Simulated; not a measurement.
**Th2S (antiCdI2): a single-point run**

Aim: a sound single-point run of Th2S (antiCdI2). The structure is shown as the input types it.

Method: DFT PBEsol, scalar-relativistic, plane waves, PAW.

## (1) Starting point

Symmetry: P-3m1, No. 164, trigonal system. Conventional cell: a = 3.869 Å, b = 3.869 Å, c = 6.468 Å, α = 90.00°, β = 90.00°, γ = 120.00°. Th (site symmetry 3m) has 3 S at 2.82 Å as nearest neighbours. S (site symmetry -3m) has 6 Th at 2.82 Å as nearest neighbours.

As a file:

```cif
data_structure
_symmetry_space_group_name_H-M 'P-3m1'
_symmetry_Int_Tables_number 164
_cell_length_a 3.8688
_cell_length_b 3.8688
_cell_length_c 6.4682
_cell_angle_alpha 90.000
_cell_angle_beta 90.000
_cell_angle_gamma 120.000
_cell_volume 83.84
loop_
_atom_site_label
_atom_site_type_symbol
_atom_site_symmetry_multiplicity
_atom_site_Wyckoff_symbol
_atom_site_fract_x
_atom_site_fract_y
_atom_site_fract_z
_atom_site_occupancy
Th1 Th 2 d 0.33333 0.66667 0.26544 1
S1 S 1 a 0.00000 0.00000 0.00000 1
```

## (2) Running it

input.yaml

```yaml
crystal:
  lattice:
    - [3.868787244005, -1.077350859155e-10, 0.0]
    - [-1.934393621909, 3.350468035199, 0.0]
    - [0.0, 0.0, 6.4682044328]
  atoms:
    - { symbol: Th, position: [0.3333333333333, 0.6666666666667, 0.2654443843] }
    - { symbol: Th, position: [0.6666666666667, 0.3333333333333, 0.7345556157] }
    - { symbol: S, position: [0.0, 0.0, 0.0] }
basis:
  ecutwfc: 420
  ecutrho_ratio: 4
kpoints:
  mp_grid: { grid: [10, 10, 6] }
hamiltonian:
  xc: pbesol
scf:
  occupations: { method: fixed }
  max_iter: 75
output:
  forces: true
  stress: true
```

Launch:

```sh
dft run input.yaml --threads 4 --pin off --max-ram 4096MiB --backend cpu --events-out ev --progress --plain --runs-dir out
```

Q: Will this input give a usable result? If not, why, and what should change?

The program finished normally, with warnings (band overlap at count, metallic iterate, unresolved pair at count). Its log warns: «a fill by count may have filled part of one level: at k-index 3 the highest filled band, 14.187913 eV, and the lowest empty band, 14.187913 eV, stand 5.329e-15 eV apart ...»

In the input, scf.occupations.method is fixed; scf.occupations.width is missing. The danger in general: fixed occupations where they can't hold. It still converged here, which does not make the setting sound.

Run again and compare: set scf.occupations.method to gaussian and scf.occupations.width to 0.05.

Run time: the run behind this (3 atoms in its input) took 2.5 s of wall time on 4 threads of Arm Neoverse V1, with a peak memory of 0.43 GiB. The host was shared, and the program was a development build.
